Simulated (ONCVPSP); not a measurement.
# Os: generating and testing an ONCV potential

Aim: build the potential from the settings below, then test how well it stands in for the atom: other configurations, scattering, ghost states and the plane-wave cutoff that it needs.

Program: ONCVPSP 4.0.1. Reference atom: PBE, scalar-relativistic, spherical and spin-unpolarised. All values are calculated.

**1. The atom and the settings**

The settings as typed:

```json
{
 "element": "osmium (Os, Z = 76)",
 "type": "optimised norm-conserving Vanderbilt (ONCV)",
 "frozen core": "[Kr] 4d10 4f14",
 "valence charge": "16",
 "reference configuration": "5s2 5p6 5d6 6s1.5 6p0.5",
 "partial waves": "5s+6s: rc 1.85 bohr, ncon 4, nbas 8, qcut 6.5 1/bohr, 2 projectors; 5p+6p: rc 1.60 bohr, ncon 3, nbas 6, qcut 8 1/bohr, 2 projectors; 5d: rc 1.80 bohr, ncon 5, nbas 10, qcut 4.4 1/bohr, 2 projectors, debl 1.2 Ha",
 "local potential": "polynomial inside 1.55 bohr (lpopt 3, dvloc0 0 Ha)",
 "core correction": "not asked for"
}
```

**2. Generating the potential**

File Os.dat:

```
# ATOM AND REFERENCE CONFIGURATION
# atsym  z   nc   nv     iexc    psfile
  Os 76.00   10    5        4      upf
#
#   n    l    f
    1    0    2.00
    2    0    2.00
    2    1    6.00
    3    0    2.00
    3    1    6.00
    3    2   10.00
    4    0    2.00
    4    1    6.00
    4    2   10.00
    4    3   14.00
    5    0    2.00
    5    1    6.00
    5    2    6.00
    6    0    1.50
    6    1    0.50
#
# PSEUDOPOTENTIAL AND OPTIMIZATION
# lmax
    2
#
#   l,   rc,      ep,       ncon, nbas, qcut
    0    1.85    0.00    4    8    6.50
    1    1.60    0.00    3    6    8.00
    2    1.80    0.00    5   10    4.40
#
# LOCAL POTENTIAL
# lloc, lpopt,  rc(5),   dvloc0
    4    3    1.55    0.00
#
# VANDERBILT-KLEINMAN-BYLANDER PROJECTORs
# l, nproj, debl
    0    2    0.80
    1    2    1.80
    2    2    1.20
#
# MODEL CORE CHARGE
# icmod, fcfact, rcfact
    0    0.00    0.00
#
# LOG DERIVATIVE ANALYSIS
# epsh1, epsh2, depsh
   -5.00    5.00    0.04
#
# OUTPUT GRID
# rlmax, drl
    6.00    0.01
#
# TEST CONFIGURATIONS
# ncnf
    4
# nvcnf
#   n    l    f
    5
    5    0    2.00
    5    1    6.00
    5    2    6.00
    6    0    2.00
    6    1    0.00
#
    5
    5    0    2.00
    5    1    6.00
    5    2    6.00
    6    0    1.00
    6    1    0.00
#
    5
    5    0    2.00
    5    1    6.00
    5    2    6.00
    6    0    0.00
    6    1    0.00
#
    5
    5    0    2.00
    5    1    6.00
    5    2    4.00
    6    0    0.00
    6    1    0.00
#
```

Started as:

```sh
$ oncvpsp.x < Os.dat > Os.out
```

Output in Os.out (without the consistency checks and plot data):

```text
ONCVPSP  (Optimized Norm-Conservinng Vanderbilt PSeudopotential)
scalar-relativistic version 4.0.1

#   n    l    f        energy (Ha)
    1    0    2.00    -2.7151080E+03
    2    0    2.00    -4.7288342E+02
    2    1    6.00    -4.1171397E+02
    3    0    2.00    -1.1007350E+02
    3    1    6.00    -9.2116083E+01
    3    2   10.00    -7.2072813E+01
    4    0    2.00    -2.3256834E+01
    4    1    6.00    -1.7368240E+01
    4    2   10.00    -1.0061732E+01
    4    3   14.00    -1.9444659E+00
    5    0    2.00    -3.3990137E+00
    5    1    6.00    -1.9030803E+00
    5    2    6.00    -2.6195960E-01
    6    0    1.50    -2.4965578E-01
    6    1    0.50    -6.3645337E-02

Reference configufation results
  iterations    30
  all-electron total energy (Ha)   -1.72537621D+04

Begin loop to  construct optimized pseudo wave functions
and semi-local pseudopoentials for all angular momenta

Calculating optimized projector #   1

 for l=   0

    Fraction of norm inside rc  0.983636
    Optimizing pswf for qcut=   6.50 a_B^-1,  ecut=  21.11 Ha
    Residual kinetic energy error=  4.57D-06 Ha

    Energy error per electron        Cutoff
         Ha          eV             Ha
         0.01000     0.27211        5.89
         0.00100     0.02721       14.02
         0.00010     0.00272       17.42
         0.00001     0.00027       20.16

Calculating optimized projector #   2

 for l=   0

    Fraction of norm inside rc  0.121168
    Optimizing pswf for qcut=   6.50 a_B^-1,  ecut=  21.11 Ha
    Residual kinetic energy error=  1.73D-05 Ha

    Energy error per electron        Cutoff
         Ha          eV             Ha
         0.01000     0.27211        5.37
         0.00100     0.02721       14.47
         0.00010     0.00272       18.47
         0.00001     0.00027       25.57

Calculating optimized projector #   1

 for l=   1

    Fraction of norm inside rc  0.864763
    Optimizing pswf for qcut=   8.00 a_B^-1,  ecut=  31.97 Ha
    Residual kinetic energy error=  4.65D-06 Ha

    Energy error per electron        Cutoff
         Ha          eV             Ha
         0.01000     0.27211        9.71
         0.00100     0.02721       20.74
         0.00010     0.00272       25.92
         0.00001     0.00027       30.35

Calculating optimized projector #   2

 for l=   1

    Fraction of norm inside rc  0.022028
    Optimizing pswf for qcut=   8.00 a_B^-1,  ecut=  31.97 Ha
    Residual kinetic energy error=  7.98D-07 Ha

    Energy error per electron        Cutoff
         Ha          eV             Ha
         0.01000     0.27211        6.71
         0.00100     0.02721        9.92
         0.00010     0.00272       22.03
         0.00001     0.00027       27.45

   Wellstate for l =  2  n =  6
     eigenvalue =   0.9380
     asymptotic potential =   1.4380
     half-point radius =  3.4393

Calculating optimized projector #   1

 for l=   2

    Fraction of norm inside rc  0.586104
    Optimizing pswf for qcut=   4.39 a_B^-1,  ecut=   9.65 Ha
    Residual kinetic energy error=  3.50D-02 Ha

    Energy error per electron        Cutoff
         Ha          eV             Ha
         0.01000     0.27211       12.39
         0.00100     0.02721       86.44
         0.00010     0.00272      113.65
         0.00001     0.00027      124.14

Calculating optimized projector #   2

 for l=   2

    Fraction of norm inside rc  0.174363
    Optimizing pswf for qcut=   4.39 a_B^-1,  ecut=   9.65 Ha
    Residual kinetic energy error=  3.50D-02 Ha

    Energy error per electron        Cutoff
         Ha          eV             Ha
         0.01000     0.27211       11.77
         0.00100     0.02721       26.23
         0.00010     0.00272      126.30
         0.00001     0.00027      146.51

Construct Vanderbilt / Kleinmman-Bylander projectors

B matrix Hermiticity error, ll=   0
   1   2    4.8670E-04

  Orthonormal projector coefficients -1.3688E+01  1.7560E+00

B matrix Hermiticity error, ll=   1
   1   2    1.5181E-04

  Orthonormal projector coefficients  2.8027E+00 -1.1813E-01

B matrix Hermiticity error, ll=   2
   1   2    1.5422E-04

  Orthonormal projector coefficients -5.7419E+01 -9.8118E+00

Pseudoatom total energy  -91.625086

Diagnostic tests using Vanderbilt-Kleinman-Bylander pseudopotentials
  1 or more projectors used as specified by nproj input data

   l    rcore       rmatch      e in        delta e   norm test  slope test

   0   1.8566069   1.9129775  -3.3990137   0.0000543   0.9978678   0.9978543
   0   1.8566069   1.9129775  -0.2496558   0.0000082   1.0001904   1.0001369

   1   1.6083050   1.6571367  -1.9030803   0.0000038   1.0002112   1.0002255
   1   1.6083050   1.6571367  -0.0636453   0.0000028   1.0000600   1.0000577

   2   1.8018974   1.8566069  -0.2619596  -0.0000842   1.0008052   1.0005424
   2   1.8018974   1.8566069   0.9380404   0.0007009   1.0139564   1.0139564

 Testing for bound ghosts
   n   l    E NL Schr. Eq   E Basis Diag.   E Cutoff

       0                       -8.589262     77.06  WARNING - GHOST(-)
   1   0       -3.398959       -3.398959     77.06
   2   0       -0.249648       -0.229576     77.06

   2   1       -1.903076       -1.903077     60.20
   3   1       -0.063643        0.096737     60.20

   3   2       -0.262044       -0.259278    170.63

 Testing for highly-localized positive-energy ghosts
       l    <radius>/rc     E Basis Diag.   E Cutoff

       2        0.417032        0.836191    170.63  WARNING - GHOST(+)

       2        0.704673       51.049336    170.63  WARNING - GHOST(+)

Test configuration 0

   n   l     f        eae           eps        diff
   1   0  2.0000-2715.10804532
   2   0  2.0000 -472.88341893
   2   1  6.0000 -411.71397308
   3   0  2.0000 -110.07350336
   3   1  6.0000  -92.11608294
   3   2 10.0000  -72.07281255
   4   0  2.0000  -23.25683362
   4   1  6.0000  -17.36823992
   4   2 10.0000  -10.06173208
   4   3 14.0000   -1.94446592
   5   0  2.0000   -3.39901366   -3.39895933    5.43D-05
   5   1  6.0000   -1.90308027   -1.90307644    3.83D-06
   5   2  6.0000   -0.26195960   -0.26204378   -8.42D-05
   6   0  1.5000   -0.24965578   -0.24964762    8.16D-06
   6   1  0.5000   -0.06364534   -0.06364252    2.81D-06

    Total energies and differences
      AE_ref= -1.72537621D+04  AE_tst= -1.72537621D+04  dif=  0.00D+00
      PS_ref= -9.16250858D+01  PS_tst= -9.16250858D+01  dif= -4.26D-14
      PSP excitation error=  4.26D-14

Test configuration 1

   n   l     f        eae           eps        diff
   1   0  2.0000-2715.07338289
   2   0  2.0000 -472.84936549
   2   1  6.0000 -411.67992553
   3   0  2.0000 -110.03926245
   3   1  6.0000  -92.08184394
   3   2 10.0000  -72.03862519
   4   0  2.0000  -23.22249729
   4   1  6.0000  -17.33391857
   4   2 10.0000  -10.02745036
   4   3 14.0000   -1.91018119
   5   0  2.0000   -3.36448080   -3.36345643    1.02D-03
   5   1  6.0000   -1.86832863   -1.86796268    3.66D-04
   5   2  6.0000   -0.22987448   -0.22997195   -9.75D-05
   6   0  2.0000   -0.22589415   -0.22584914    4.50D-05

    Total energies and differences
      AE_ref= -1.72537621D+04  AE_tst= -1.72538533D+04  dif= -9.12D-02
      PS_ref= -9.16250858D+01  PS_tst= -9.17162862D+01  dif= -9.12D-02
      PSP excitation error=  1.70D-05

Test configuration 2

   n   l     f        eae           eps        diff
   1   0  2.0000-2715.37036965
   2   0  2.0000 -473.14411200
   2   1  6.0000 -411.97472877
   3   0  2.0000 -110.33436812
   3   1  6.0000  -92.37695357
   3   2 10.0000  -72.33356469
   4   0  2.0000  -23.51781572
   4   1  6.0000  -17.62919982
   4   2 10.0000  -10.32261326
   4   3 14.0000   -2.20533468
   5   0  2.0000   -3.66027807   -3.66183644   -1.56D-03
   5   1  6.0000   -2.16520566   -2.16579769   -5.92D-04
   5   2  6.0000   -0.51959560   -0.51967819   -8.26D-05
   6   0  1.0000   -0.48294298   -0.48298502   -4.20D-05

    Total energies and differences
      AE_ref= -1.72537621D+04  AE_tst= -1.72535014D+04  dif=  2.61D-01
      PS_ref= -9.16250858D+01  PS_tst= -9.13642043D+01  dif=  2.61D-01
      PSP excitation error= -1.07D-04

Test configuration 3

   n   l     f        eae           eps        diff
   1   0  2.0000-2715.70820885
   2   0  2.0000 -473.47894437
   2   1  6.0000 -412.30964734
   3   0  2.0000 -110.66934890
   3   1  6.0000  -92.71194032
   3   2 10.0000  -72.66837248
   4   0  2.0000  -23.85293710
   4   1  6.0000  -17.96426499
   4   2 10.0000  -10.65750964
   4   3 14.0000   -2.54008427
   5   0  2.0000   -3.99490762   -3.99985233   -4.94D-03
   5   1  6.0000   -2.50006319   -2.50190555   -1.84D-03
   5   2  6.0000   -0.84242710   -0.84243751   -1.04D-05

    Total energies and differences
      AE_ref= -1.72537621D+04  AE_tst= -1.72528797D+04  dif=  8.82D-01
      PS_ref= -9.16250858D+01  PS_tst= -9.07423041D+01  dif=  8.83D-01
      PSP excitation error= -3.98D-04

Test configuration 4

psatom: WARNING lschvkbb convergence error n,l,iter=   3   1   3
ea(ii),et,emin,emax -6.364252E-02 -7.000677E-02 -7.000677E-02 -7.000677E-02
run_config: WARNING for fully non-local PS atom, stg. 1
 WARNING no output for configuration 5
```

Run time: 5 s. Hardware: 1 thread of Intel Xeon 6975P-C, shared host.

Partial waves on a coarse radial grid (AE all-electron, PS pseudo):

```tsv
r (bohr)	5p AE	5p PS	5s AE	5s PS
0.093	0.1615	0.0193	0.1127	0.1700
0.185	0.2410	0.0752	0.2757	0.3341
0.278	-0.3571	0.1655	-0.4628	0.4917
0.370	-0.5694	0.2823	-0.6306	0.6351
0.463	-0.3560	0.4196	-0.2609	0.7628
0.555	0.0324	0.5639	0.2599	0.8678
0.648	0.4233	0.7062	0.7108	0.9487
0.740	0.7281	0.8317	1.0065	1.0008
0.833	0.9335	0.9326	1.1569	1.0239
0.925	1.0445	0.9996	1.1916	1.0178
1.018	1.0822	1.0306	1.1479	0.9846
1.110	1.0661	1.0258	1.0580	0.9288
1.203	1.0139	0.9893	0.9436	0.8543
1.295	0.9408	0.9291	0.8231	0.7688
1.388	0.8559	0.8519	0.7044	0.6760
1.480	0.7683	0.7675	0.5955	0.5835
1.573	0.6811	0.6809	0.4972	0.4937
1.665	0.5992	0.5991	0.4123	0.4122
1.758	0.5227	0.5226	0.3388	0.3395
1.850	0.4540	0.4539	0.2775	0.2781
1.943	0.3919	0.3918	0.2257	0.2262
2.035	0.3374	0.3374	0.1832	0.1836
2.128	0.2891	0.2891	0.1479	0.1483
2.220	0.2475	0.2474	0.1194	0.1196
2.313	0.2110	0.2109	0.0959	0.0961
2.405	0.1798	0.1798	0.0770	0.0772
```

**3. Transferability, from the output's test configurations**

1 test gave no usable energy difference (5s2 5p6 5d4 6s0 6p0).

Excitation and ionisation energies from 5s2 5p6 5d6 6s1.5 6p0.5, with the error of the potential.

| valence configuration | charge | ΔE all-electron (eV) | error AE − PS (meV) |
| --- | --- | --- | --- |
| 5s2 5p6 5d6 6s2 6p0 | 0 | -2.481 | +0.5 |
| 5s2 5p6 5d6 6s1 6p0 | +1 | 7.096 | -2.9 |
| 5s2 5p6 5d6 6s0 6p0 | +2 | 24.011 | -11 |

**4. Scattering by logarithmic derivatives**

Taken from the files of the generation run. The phase is arctan(r·R′/R) of the radial function R, unwrapped, with energies in Ha. A pole is an energy at which the radial function vanishes at the test radius. The pseudo phase is shifted by a multiple of π to meet the all-electron one at the reference energy. Levels narrower than the energy grid can be missing from the poles. The last column is the largest difference on the grid between −0.5 and +0.5 Ha.

| channel | radius (bohr) | reference (Ha) | poles AE | poles PS | window around the reference with phases within 0.05 rad (Ha) | largest difference near zero (rad) |
| --- | --- | --- | --- | --- | --- | --- |
| s | 1.88 | -0.25 | -3.24, 4.12 | -3.24 | -3.6 to 4.6 | 0.011 |
| p | 1.63 | -0.06 | -1.00 | -1.00 | the whole range | 0.000 |
| d | 1.82 | -0.26 | 0.94 | 0.80, 0.94 | below 0.8 | 0.002 |

Phases (rad) along the scan:

```tsv
E (Ha)	s AE	s PS	p AE	p PS
-4.96	1.297	1.314	1.232	1.232
-4.48	1.244	1.262	1.181	1.181
-4.00	1.098	1.121	1.099	1.098
-3.52	-0.949	-0.942	0.944	0.944
-3.04	-1.676	-1.672	0.567	0.566
-2.56	-1.790	-1.783	-0.401	-0.401
-2.08	-1.867	-1.860	-1.146	-1.146
-1.60	-1.954	-1.947	-1.417	-1.417
-1.12	-2.083	-2.077	-1.547	-1.548
-0.64	-2.313	-2.311	-1.631	-1.631
-0.16	-2.802	-2.802	-1.698	-1.698
0.32	-3.582	-3.571	-1.762	-1.762
0.80	-4.104	-4.083	-1.833	-1.833
1.28	-4.347	-4.324	-1.925	-1.925
1.76	-4.476	-4.450	-2.061	-2.063
2.24	-4.555	-4.528	-2.299	-2.304
2.72	-4.610	-4.580	-2.763	-2.782
3.20	-4.652	-4.618	-3.463	-3.495
3.68	-4.685	-4.648	-3.974	-4.000
4.16	-4.715	-4.672	-4.234	-4.253
4.64	-4.743	-4.693	-4.375	-4.391
```

**5. Convergence and ghost test**

From the same output: the cutoffs (Ha) at which the residual kinetic energy of the hardest occupied pseudo-wave falls to 1 and 0.1 mHa per electron are 86 Ha and 114 Ha.

The program's own ghost test: GHOST(-) flagged for s at -233.7 eV; GHOST(+) flagged for d at 22.8 eV, d at 1389.1 eV.

Cutoff (Ha) at which the first wave of each channel reaches a given error (Ha per electron):

```tsv
error	s	p	d
1.0e-02	5.9	9.7	12.4
3.2e-03	11.6	15.6	33.1
1.0e-03	14.0	20.7	86.4
3.2e-04	15.9	23.6	105.3
1.0e-04	17.4	25.9	113.6
3.2e-05	18.8	28.0	119.5
1.0e-05	20.2	30.4	124.1
```

**6. Summary of results**

| quantity | value |
| --- | --- |
| cutoffs for 1 and 0.1 mHa per electron, occupied waves | 86 Ha and 114 Ha |
| bound ghosts | s at -233.73 eV |
| GHOST(+) flags | d at 23 eV, d at 1389 eV |
| largest test error (AE − PS) | -11 meV, for 5s2 5p6 5d6 6s0 6p0 (1 test unsolved) |
| largest phase difference near zero energy, channels read | 0.011 rad |

A bound ghost (s) makes it unfit for use: electrons can fall into a state that the atom doesn't have. The worst unpolarised test, 5s2 5p6 5d6 6s0 6p0, is off by 11 meV on 24.0 eV; by total energies transferability rates as good where solved. Atomic tests can pass in spite of a ghost, since they solve only for the levels asked. Of the tests 1 gave no usable energy difference, which is a warning in itself. By its cutoff, 86 Ha for the looser tolerance, it is very hard. At the looser tolerance the 5d wave is the slowest; 5p needs 21 Ha. Near zero energy the phases of the channels with partial waves agree within 0.011 rad. The program also flags highly localised states, GHOST(+) (d). These are tests on the free atom; a crystal test is still owed.
